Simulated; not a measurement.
**Si3Rh: a trial structure relaxed**

Aim: relax Si3Rh from this start, Cu3Au (L1_2) type (Pm-3m, No. 221), and see where it ends.

Method: DFT PBE, scalar-relativistic, plane waves, PAW.

1 further run of the same task is left out (it didn't finish).

### Step 1. The structure to begin with

It takes space group Pm-3m (No. 221, cubic). The conventional cell has a = 3.830 Å, b = 3.830 Å, c = 3.830 Å, α = 90.00°, β = 90.00°, γ = 90.00°. Si (site symmetry 4/mmm) has 8 Si at 2.71 Å and 4 Rh at 2.71 Å as nearest neighbours. Rh (site symmetry m-3m) is surrounded by 12 Si at 2.71 Å.

Structure file:

```cif
data_structure
_symmetry_space_group_name_H-M 'Pm-3m'
_symmetry_Int_Tables_number 221
_cell_length_a 3.8304
_cell_length_b 3.8304
_cell_length_c 3.8304
_cell_angle_alpha 90.000
_cell_angle_beta 90.000
_cell_angle_gamma 90.000
_cell_volume 56.20
loop_
_atom_site_label
_atom_site_type_symbol
_atom_site_symmetry_multiplicity
_atom_site_Wyckoff_symbol
_atom_site_fract_x
_atom_site_fract_y
_atom_site_fract_z
_atom_site_occupancy
Si1 Si 3 c 0.00000 0.50000 0.50000 1
Rh1 Rh 1 a 0.00000 0.00000 0.00000 1
```

### Step 2. A first look at the start

Contents of input.yaml:

```yaml
crystal:
  lattice:
    - [3.8304308023, 0.0, 0.0]
    - [0.0, 3.8304308023, 0.0]
    - [0.0, 0.0, 3.8304308023]
  atoms:
    - { symbol: Si, position: [0.0, 0.5, 0.5] }
    - { symbol: Si, position: [0.5, 0.0, 0.5] }
    - { symbol: Si, position: [0.5, 0.5, 0.0] }
    - { symbol: Rh, position: [0.0, 0.0, 0.0] }
basis:
  ecutwfc: 420
kpoints:
  mp_grid: { grid: [6, 6, 6] }
hamiltonian:
  xc: pbe
scf:
  occupations: { method: gaussian, width: 0.1 }
  lower_state_search: "off"
output:
  forces: true
  stress: true
  eigenvalues: true
```

Run with:

```sh
> dft run input.yaml --threads 1 --pin off --max-ram 2560MiB --backend cpu --events-out ev --progress --plain --runs-dir out
```

The program printed:

```text
Warning: RAYON_NUM_THREADS=1 ignored (pool sized by the plan → 1); use --threads N
Engine: dft, aarch64-unknown-linux-gnu
Pseudopotentials: kind: paw
Pseudopotential: Si, paw, valence charge 4, recommended cutoff 420 eV (normal), Si.paw
Pseudopotential: Rh, paw, valence charge 17, recommended cutoff 420 eV (normal), Rh.paw
Functional definition: PBE
  parameter kappa = 0.804
  parameter beta = 0.06672455060314922
  exchange = pbe_x(kappa = kappa, mu = beta*pi^2/3)
  correlation = pbe_c(beta = beta)
Crystal: 4 atoms, lattice volume = 56.201 Å³
Basis set: ecut = 420 eV, 1045 PW (Γ), exchange–correlation on 54×54×54 points (8 copies of the dense FFT grid, shifted against one another)
Bands: 19, of which v1, the nominal top of the filled ones, is band 15 counted from 1 (14 counted from 0)
Symmetry: 48 space group operations
Space group: Pm-3m (ITA 221), of the structure as read, at distance tolerance 3.8e-5 Å
k-points: 20 of 216
Non-local potential: Si, projectors of the file, l = 0: 2, l = 1: 2, l = 2: 2
Non-local potential: Rh, projectors of the file, l = 0: 3, l = 1: 2, l = 2: 2, l = 3: 1
PAW form: soft (Blöchl's): semilocal exchange-correlation on the pseudo side does not see the compensation charge
PAW one-centre angular grid: Si, 110 points (default); XC on 64 Gauss nodes
PAW one-centre angular grid: Rh, 590 points (default); XC on 64 Gauss nodes
Initial density: superposition of atomic densities (neutral atoms: chi_scale 0, normalization atom), corrected by the library's trained network
Initial wavefunctions: pseudopotential atomic-orbital guess
Functional: x = pbe(κ = 0.804, μ = 0.2195149727645171), c = pbe(β = 0.06672455060314922)
SCF iter   1: F=—  HF=-8309.628559 eV  |F-HF|=—  |Δ(HF+E_count)|=         —  Δρ=1.30e-2  dr2=3.85e-2  ethr=1.77e-3  ⟨swp⟩=5.5  Hψ=1911  notcnv=0
preconditioner: auto → Kerker (q_TF=auto, 2.443 Å⁻¹)  [metal: Δε(μ)=0.087 eV  Ē_g=7.257 eV  σ=0.100 eV  W_gap=0.46  n_scr=18 (ndim 8)  ℏωp=22.7 eV  f_vac=0.000  D(μ)=3.14/eV (n_scr^D=26)]
SCF iter   2: F=—  HF=-8309.624439 eV  |F-HF|=—  |Δ(HF+E_count)|=   4.12e-3  Δρ=6.18e-3  dr2=6.28e-3  ethr=1.33e-4  ⟨swp⟩=1.0  Hψ=540  notcnv=0
SCF iter   3: F=—  HF=-8309.623457 eV  |F-HF|=—  |Δ(HF+E_count)|=   9.82e-4  Δρ=8.83e-4  dr2=2.25e-4  ethr=2.17e-5  ⟨swp⟩=1.1  Hψ=378  notcnv=0
SCF iter   4: F=—  HF=-8309.623419 eV  |F-HF|=—  |Δ(HF+E_count)|=   3.84e-5  Δρ=1.86e-4  dr2=1.24e-5  ethr=7.75e-7  ⟨swp⟩=1.3  Hψ=446  notcnv=0
SCF iter   5: F=—  HF=-8309.623426 eV  |F-HF|=—  |Δ(HF+E_count)|=   7.18e-6  Δρ=2.30e-5  dr2=1.39e-7  ethr=4.27e-8  ⟨swp⟩=2.0  Hψ=544  notcnv=0
SCF iter   6: F=-8309.623426 eV  HF=-8309.623426 eV  |F-HF|=6.11e-9  |Δ(HF+E_count)|=   3.92e-8  Δρ=4.94e-6  dr2=1.20e-8  ethr=3.45e-10  ⟨swp⟩=4.7  Hψ=1435  notcnv=0
SCF 1 converged in 6 iterations: F = -8309.623426 eV  dr2 = 1.20e-8
SCF converged after 6 iterations
Free energy (F): -8309.623426 eV
Harris-Foulkes:  -8309.623426 eV  (|F-HF|=6.11e-9)
Internal energy: -8309.606928 eV  (E = F + TS)
E sigma→0 (E₀):  -8309.615177 eV
Entropy (-TS):   -0.016498 eV (-4.124 meV/atom)
Fermi energy:    13.912258 eV
--- Per-component energies (eV) ---
  E_band       = -131.245193
  E_kinetic    = 700.439805
  E_local      = -2594.076046  (includes V_loc(G=0)·N_el)
  E_nonlocal   = 432.833768
  E_hartree    = 1015.981875
  E_xc         = -390.793341
  E_vxc        = -423.206497  (∫ρ·V_xc dr)
  E_paw        = -5124.897490  (= ΣΔE_a)
  E_vpaw       = -279.206837  (= ΣTr[D̂ρ^β])
  E_aug_tail   = 0.000900  (compensation charges beyond the density's cutoff)
  E_ewald      = -2349.096399
  E_smearing   = -0.016498  (= −TS)
  E_closure    = 0.000000  (closes the sum)
  Σ components = -8309.623426   (vs F -8309.623426, Δ=0.00e0)
--- Forces (eV/Å), atoms counted from 1 ---
  atom   1  Si    -0.00000000     0.00000000     0.00000000
  atom   2  Si    -0.00000000     0.00000000     0.00000000
  atom   3  Si    -0.00000000     0.00000000     0.00000000
  atom   4  Rh    -0.00000000     0.00000000     0.00000000
  max |Σ_I F_I| component: 6.82e-31 eV/Å
--- Stress (GPa, compression-positive) ---
        0.616384       0.000000       0.000000
        0.000000       0.616384       0.000000
        0.000000       0.000000       0.616384
  P = ⅓ Tr σ = 0.6164 GPa (6.164 kbar)
--- Band table (eV; the first three rows and the last of 20) ---
  k-point 0: bands = ["-64.5782", "-32.5210", "-32.5210", "-32.5210", "0.1768", "7.8844", "7.8844", "9.5799", "9.5799", "9.5799", "11.0806", "11.0806", "11.0806", "13.6591", "14.3400", "14.3400", "17.1188", "17.1188", "17.1188"]
  k-point 1: bands = ["-64.5782", "-32.5231", "-32.5209", "-32.5209", "0.4545", "6.5999", "8.0992", "9.3832", "9.3832", "10.0894", "11.1198", "11.4133", "11.4133", "13.5184", "14.0540", "15.5061", "16.8335", "16.8335", "17.3868"]
  k-point 2: bands = ["-64.5780", "-32.5272", "-32.5206", "-32.5206", "1.2588", "4.6038", "8.6798", "9.0834", "9.0834", "11.0352", "11.2007", "12.0840", "12.1900", "12.1900", "14.0084", "15.4182", "15.4182", "17.0873", "17.6518"]
  k-point 19: bands = ["-64.5776", "-32.5275", "-32.5275", "-32.5275", "5.5389", "5.5389", "5.5389", "6.7155", "8.5360", "8.5360", "8.5360", "11.9328", "11.9328", "12.9236", "13.5243", "13.5243", "13.5243", "22.6329", "22.6329"]
```

Run time: 1.6 s. Hardware: 1 thread of Arm Neoverse V1, shared host; peak memory 0.3 GiB.

Read-out: pressure 0.6 GPa, largest force 0.00 eV/Å, gap on this mesh none (metal). By this gap the next run takes a mesh of 12×12×12.

### Step 3. Full relaxation

Edit input.yaml of step 2 so:

```diff
@@ -13,3 +13,3 @@
 kpoints:
-  mp_grid: { grid: [6, 6, 6] }
+  mp_grid: { grid: [12, 12, 12] }
 hamiltonian:
@@ -18,3 +18,2 @@
   occupations: { method: gaussian, width: 0.1 }
-  lower_state_search: "off"
 output:
@@ -23 +22,6 @@
   eigenvalues: true
+relax:
+  adjacent_minimum: "off"
+  f_tol: 0.01
+  max_steps: 80
+  cell: { stress_tol: 0.05 }
```

Run with:

```sh
> dft run input.yaml --threads 1 --pin off --max-ram 2560MiB --backend cpu --events-out ev --progress --plain --runs-dir out
```

The program printed:

```text
Warning: RAYON_NUM_THREADS=1 ignored (pool sized by the plan → 1); use --threads N
[... 9 set-up lines as earlier in the session ...]
Crystal: 4 atoms, lattice volume = 56.201 Å³
Basis set: ecut = 420 eV, 1045 PW (Γ), exchange–correlation on 54×54×54 points (8 copies of the dense FFT grid, shifted against one another)
Bands: 19, of which v1, the nominal top of the filled ones, is band 15 counted from 1 (14 counted from 0)
[... 2 set-up lines as earlier in the session ...]
k-points: 84 of 1728
[... 8 set-up lines as earlier in the session ...]
SCF iter   1: F=—  HF=-8309.699856 eV  |F-HF|=—  |Δ(HF+E_count)|=         —  Δρ=1.35e-2  dr2=6.82e-2  ethr=1.77e-3  ⟨swp⟩=5.7  Hψ=8058  notcnv=0
preconditioner: auto → Kerker (q_TF=auto, 2.443 Å⁻¹)  [metal: Δε(μ)=0.017 eV  Ē_g=7.261 eV  σ=0.100 eV  W_gap=0.10  n_scr=18 (ndim 8)  ℏωp=22.7 eV  f_vac=0.000  D(μ)=1.66/eV (n_scr^D=6)]
SCF iter   2: F=—  HF=-8309.692747 eV  |F-HF|=—  |Δ(HF+E_count)|=   7.11e-3  Δρ=6.03e-3  dr2=1.06e-2  ethr=2.35e-4  ⟨swp⟩=1.0  Hψ=2268  notcnv=0
SCF iter   3: F=—  HF=-8309.691217 eV  |F-HF|=—  |Δ(HF+E_count)|=   1.53e-3  Δρ=9.84e-4  dr2=4.29e-4  ethr=3.66e-5  ⟨swp⟩=1.2  Hψ=1609  notcnv=0
SCF iter   4: F=—  HF=-8309.691142 eV  |F-HF|=—  |Δ(HF+E_count)|=   7.50e-5  Δρ=2.08e-4  dr2=1.42e-5  ethr=1.48e-6  ⟨swp⟩=2.3  Hψ=2270  notcnv=0
SCF iter   5: F=—  HF=-8309.691147 eV  |F-HF|=—  |Δ(HF+E_count)|=   4.53e-6  Δρ=3.74e-5  dr2=7.98e-7  ethr=4.88e-8  ⟨swp⟩=2.3  Hψ=2507  notcnv=0
SCF iter   6: F=-8309.691147 eV  HF=-8309.691147 eV  |F-HF|=9.08e-9  |Δ(HF+E_count)|=   7.10e-8  Δρ=6.21e-6  dr2=1.87e-8  ethr=3.45e-10  ⟨swp⟩=5.5  Hψ=7234  notcnv=0
SCF 1 converged in 6 iterations: F = -8309.691147 eV  dr2 = 1.87e-8
relax step   1: F+E_penalty+E_count = -8309.69114675 eV  Δ(F+E_penalty+E_count) = +0.000e0 eV  max|allowed force component| = 8.998e-31 eV/Å  Δτ_max = 0.0000 Å  P = +0.427 GPa  Ω = 56.201 Å³  (6 SCF iters, dr2 threshold 1.00e-7 eV, accepted)
Crystal: 4 atoms, lattice volume = 56.385 Å³
Basis set: ecut = 420 eV, 1141 PW (Γ), exchange–correlation on 54×54×54 points (8 copies of the dense FFT grid, shifted against one another)
Initial density: handed on by an earlier stage of this run
Initial wavefunctions: those handed on with the density
iter 1 solved again at ethr=1.13e-6 eV; its pass at ethr=3.10e-3 eV (dr2=3.27e-4 eV) is discarded
SCF iter   1: F=—  HF=-8309.691363 eV  |F-HF|=—  |Δ(HF+E_count)|=         —  Δρ=5.66e-4  dr2=3.30e-4  ethr=1.13e-6  ⟨swp⟩=1.8  Hψ=7661  notcnv=0
preconditioner: auto → Kerker (q_TF=auto, 2.442 Å⁻¹)  [metal: Δε(μ)=0.033 eV  Ē_g=7.225 eV  σ=0.100 eV  W_gap=0.18  n_scr=18 (ndim 8)  ℏωp=22.7 eV  f_vac=0.000  D(μ)=1.77/eV (n_scr^D=18)]
SCF iter   2: F=—  HF=-8309.691335 eV  |F-HF|=—  |Δ(HF+E_count)|=   2.79e-5  Δρ=2.34e-4  dr2=6.52e-5  ethr=1.13e-6  ⟨swp⟩=1.0  Hψ=1596  notcnv=0
SCF iter   3: F=—  HF=-8309.691326 eV  |F-HF|=—  |Δ(HF+E_count)|=   8.96e-6  Δρ=4.75e-5  dr2=1.90e-6  ethr=2.25e-7  ⟨swp⟩=1.3  Hψ=1710  notcnv=0
iter 4 did not close the SCF: its close was put off for the readings that it lacked (scf_convergence_deferred on its scf_iter line)
SCF iter   4: F=-8309.691326 eV  HF=-8309.691326 eV  |F-HF|=1.66e-8  |Δ(HF+E_count)|=   3.20e-7  Δρ=7.13e-6  dr2=3.13e-8  ethr=6.56e-9  ⟨swp⟩=2.7  Hψ=2683  notcnv=0
iter 5 did not close the SCF: its close was put off for the readings that it lacked (scf_convergence_deferred on its scf_iter line)
SCF iter   5: F=-8309.691326 eV  HF=-8309.691326 eV  |F-HF|=4.42e-10  |Δ(HF+E_count)|=   3.39e-9  Δρ=1.15e-6  dr2=9.44e-10  ethr=1.08e-10  ⟨swp⟩=2.3  Hψ=2840  notcnv=0
SCF iter   6: F=-8309.691326 eV  HF=-8309.691326 eV  |F-HF|=0.00e0  |Δ(HF+E_count)|=  1.98e-10  Δρ=2.72e-7  dr2=3.20e-11  ethr=3.26e-12  ⟨swp⟩=1.0  Hψ=4568  notcnv=0
SCF 2 converged in 6 iterations: F = -8309.691326 eV  dr2 = 3.20e-11
relax step   2: F+E_penalty+E_count = -8309.69132566 eV  Δ(F+E_penalty+E_count) = -1.789e-4 eV  max|allowed force component| = 4.550e-31 eV/Å  Δτ_max = 0.0000 Å  P = -0.016 GPa  Ω = 56.385 Å³  energy of the carried Pulay correction = -5.608e-5 eV  (6 SCF iters, dr2 threshold 4.00e-7 eV, accepted)
Initial wavefunctions: pseudopotential atomic-orbital guess (no wavefunctions were taken with the density)
iter 1 solved again at ethr=2.95e-7 eV; its pass at ethr=3.10e-3 eV (dr2=8.56e-5 eV) is discarded
SCF iter   1: F=—  HF=-8309.691356 eV  |F-HF|=—  |Δ(HF+E_count)|=         —  Δρ=9.57e-5  dr2=1.09e-7  ethr=2.95e-7  ⟨swp⟩=3.0  Hψ=12035  notcnv=0
preconditioner: auto → Kerker (q_TF=auto, 2.442 Å⁻¹)  [metal: Δε(μ)=0.034 eV  Ē_g=7.223 eV  σ=0.100 eV  W_gap=0.19  n_scr=18 (ndim 8)  ℏωp=22.7 eV  f_vac=0.000  D(μ)=1.78/eV (n_scr^D=18)]
SCF iter   2: F=—  HF=-8309.691374 eV  |F-HF|=—  |Δ(HF+E_count)|=   1.75e-5  Δρ=4.85e-5  dr2=2.78e-8  ethr=3.77e-10  ⟨swp⟩=2.0  Hψ=2544  notcnv=0
SCF iter   3: F=—  HF=-8309.691377 eV  |F-HF|=—  |Δ(HF+E_count)|=   2.98e-6  Δρ=1.33e-6  dr2=2.41e-10  ethr=9.58e-11  ⟨swp⟩=1.0  Hψ=1596  notcnv=0
iter 4 did not close the SCF: its close was put off for the readings that it lacked (scf_convergence_deferred on its scf_iter line)
SCF iter   4: F=-8309.691377 eV  HF=-8309.691377 eV  |F-HF|=1.64e-11  |Δ(HF+E_count)|=   1.50e-9  Δρ=2.79e-7  dr2=1.54e-11  ethr=1.00e-12  ⟨swp⟩=2.8  Hψ=2877  notcnv=0
iter 5 did not close the SCF: its close was put off for the readings that it lacked (scf_convergence_deferred on its scf_iter line)
SCF iter   5: F=-8309.691377 eV  HF=-8309.691377 eV  |F-HF|=1.82e-12  |Δ(HF+E_count)|=  1.82e-11  Δρ=1.22e-7  dr2=3.70e-12  ethr=1.00e-12  ⟨swp⟩=1.0  Hψ=1596  notcnv=0
iter 6 did not close the SCF: its close was put off for the readings that it lacked (scf_convergence_deferred on its scf_iter line)
SCF iter   6: F=-8309.691377 eV  HF=-8309.691377 eV  |F-HF|=0.00e0  |Δ(HF+E_count)|=  3.64e-12  Δρ=1.09e-8  dr2=5.83e-14  ethr=1.00e-12  ⟨swp⟩=1.0  Hψ=1596  notcnv=0
iter 7 did not close the SCF: its close was put off for the readings that it lacked (scf_convergence_deferred on its scf_iter line)
SCF iter   7: F=-8309.691377 eV  HF=-8309.691377 eV  |F-HF|=0.00e0  |Δ(HF+E_count)|=    0.00e0  Δρ=2.04e-9  dr2=2.57e-15  ethr=1.00e-12  ⟨swp⟩=1.0  Hψ=1596  notcnv=0
SCF iter   8: F=-8309.691377 eV  HF=-8309.691377 eV  |F-HF|=1.82e-12  |Δ(HF+E_count)|=  1.82e-12  Δρ=9.84e-10  dr2=3.15e-16  ethr=1.00e-12  ⟨swp⟩=1.0  Hψ=3564  notcnv=0
SCF 3 converged in 8 iterations: F = -8309.691377 eV  dr2 = 3.15e-16
relax step   3: F+E_penalty+E_count = -8309.69137689 eV  Δ(F+E_penalty+E_count) = -5.123e-5 eV  max|allowed force component| = 1.685e-31 eV/Å  Δτ_max = 0.0000 Å  P = -0.016 GPa  Ω = 56.385 Å³  stress off target by 1.55e-2 GPa  SCF on the basis re-selected at this cell (its energy is not comparable with the rows above)  (8 SCF iters)
basis re-selected at this cell: Δ(F+E_penalty+E_count) = -5.123e-5 eV, ΔP = +0.001 GPa vs the last step (what re-selecting the basis moved, of the pressure what is left beyond the Pulay correction that the steps carried, after the strain that the cell walked since its last selection, with what the two solves' SCF thresholds leave and, on support functions, any second-order correction that the steps lacked; it is no measure of the basis error at this ecutwfc). This SCF's stress stands 1.55e-2 GPa from its target on what of the cell is left free (relax.cell.stress_tol is 5.00e-2 GPa) and its largest allowed force component is 1.68e-31 eV/Å (relax.f_tol is 1.00e-2 eV/Å): within both
SCF converged after 8 iterations
Free energy (F): -8309.691377 eV
Harris-Foulkes:  -8309.691377 eV  (|F-HF|=1.82e-12)
Internal energy: -8309.682482 eV  (E = F + TS)
E sigma→0 (E₀):  -8309.686929 eV
Entropy (-TS):   -0.008895 eV (-2.224 meV/atom)
Fermi energy:    13.883453 eV
--- Per-component energies (eV) ---
  E_band       = -132.006858
  E_kinetic    = 700.070453
  E_local      = -2598.294809  (includes V_loc(G=0)·N_el)
  E_nonlocal   = 432.800569
  E_hartree    = 1017.840697
  E_xc         = -390.675379
  E_vxc        = -423.051295  (∫ρ·V_xc dr)
  E_paw        = -5124.885058  (= ΣΔE_a)
  E_vpaw       = -279.214108  (= ΣTr[D̂ρ^β])
  E_aug_tail   = 0.000937  (compensation charges beyond the density's cutoff)
  E_ewald      = -2346.539893
  E_smearing   = -0.008895  (= −TS)
  E_closure    = 0.000000  (closes the sum)
  Σ components = -8309.691377   (vs F -8309.691377, Δ=0.00e0)
--- Forces (eV/Å), atoms counted from 1 ---
  atom   1  Si     0.00000000    -0.00000000     0.00000000
  atom   2  Si     0.00000000     0.00000000     0.00000000
  atom   3  Si    -0.00000000    -0.00000000    -0.00000000
  atom   4  Rh     0.00000000     0.00000000     0.00000000
  max |Σ_I F_I| component: 4.11e-31 eV/Å
--- Stress (GPa, compression-positive) ---
       -0.015514       0.000000       0.000000
        0.000000      -0.015514      -0.000000
        0.000000      -0.000000      -0.015514
  P = ⅓ Tr σ = -0.0155 GPa (-0.155 kbar)
--- Band table (eV; the first three rows and the last of 84) ---
  k-point 0: bands = ["-64.5769", "-32.5203", "-32.5203", "-32.5203", "0.1416", "7.8544", "7.8544", "9.5280", "9.5280", "9.5280", "11.0729", "11.0729", "11.0729", "13.6067", "14.2867", "14.2867", "17.0490", "17.0490", "17.0490"]
  k-point 1: bands = ["-64.5769", "-32.5208", "-32.5202", "-32.5202", "0.2111", "7.4429", "7.9091", "9.4740", "9.4740", "9.7041", "11.0834", "11.1585", "11.1585", "13.8317", "14.0461", "14.4978", "17.0200", "17.0200", "17.1419"]
  k-point 2: bands = ["-64.5769", "-32.5223", "-32.5201", "-32.5201", "0.4184", "6.5583", "8.0704", "9.3427", "9.3427", "10.0577", "11.1123", "11.3914", "11.3914", "13.4589", "14.0033", "15.4427", "16.7687", "16.7687", "17.3256"]
  k-point 83: bands = ["-64.5763", "-32.5267", "-32.5267", "-32.5267", "5.4952", "5.4952", "5.4952", "6.6608", "8.4961", "8.4961", "8.4961", "11.9271", "11.9271", "12.8876", "13.4956", "13.4956", "13.4956", "22.5419", "22.5419"]
--- Relaxed structure (2 steps of the walk, 2 accepted, 1 SCFs on fresh bases) ---
  F+E_penalty+E_count = -8309.69137689 eV   max|allowed force component| = 1.685e-31 eV/Å   (the final SCF, on the basis selected at the relaxed cell)
  cell:  # Å, volume = 56.3847 Å³
    - [3.8346039764761057, -6.419766481290786e-35, 1.6049416203226965e-35]
    - [-4.81482486096809e-35, 3.8346039764761057, -1.6049416203226965e-35]
    - [1.6049416203226965e-35, -1.6049416203226965e-35, 3.8346039764761057]
  atoms:
    - { symbol: Si, position: [-3.3409558876152446e-52, 0.5, 0.5] }
    - { symbol: Si, position: [0.5, 3.2734193765469543e-37, 0.5] }
    - { symbol: Si, position: [0.5, 0.5, -7.201522628403271e-37] }
    - { symbol: Rh, position: [-4.189976801980084e-36, 1.964051625928165e-37, 3.2734193765469418e-37] }
```

Wall time 20 s (1 thread of Arm Neoverse V1, shared host); peak memory 0.37 GiB.

The steps of the relaxation:

| step | energy from step 1 (eV/cell) | largest force component (eV/Å) | pressure (GPa) | volume (Å³) |
| --- | --- | --- | --- | --- |
| 1 | 0.0000 | 0.0000 | 0.43 | 56.20 |
| 2 | -0.0002 | 0.0000 | -0.02 | 56.38 |
| 3 | -0.0002 | 0.0000 | -0.02 | 56.38 |

Step 1 is the start. Step 3 repeats the geometry before it on a plane-wave basis chosen anew for that cell, so its energy need not be comparable with the rows above.

|  | before | after | change |
| --- | --- | --- | --- |
| a (Å) | 3.830 | 3.835 | +0.1 % |
| b (Å) | 3.830 | 3.835 | +0.1 % |
| c (Å) | 3.830 | 3.835 | +0.1 % |
| volume (Å³/atom) | 14.05 | 14.10 | +0.3 % |
| shortest distance (Å) | 2.709 | 2.711 | +0.1 % |
| space group (0.01 Å) | Pm-3m | Pm-3m | same |

Forces and stress were held to the start's 48 operations: a distortion of lower symmetry was not tested.

### Step 4. Results

Formation energies count from the elements, computed with the same settings in runs not shown here.

```
                          quantity                                                                      value
                              cell  a = 3.835 Å, b = 3.835 Å, c = 3.835 Å, α = 90.00°, β = 90.00°, γ = 90.00°
                       space group                                                            Pm-3m (No. 221)
                            volume                                                              14.10 Å³/atom
                   gap on the mesh                                                               none (metal)
formation energy from the elements                                                             +0.158 eV/atom
```

The space group stayed Pm-3m, and from the first guess the volume went from 14.05 to 14.10 Å³/atom. The formation energy of +0.16 eV/atom is positive, so the elements lie lower than this structure; another structure of the compound can lie lower.
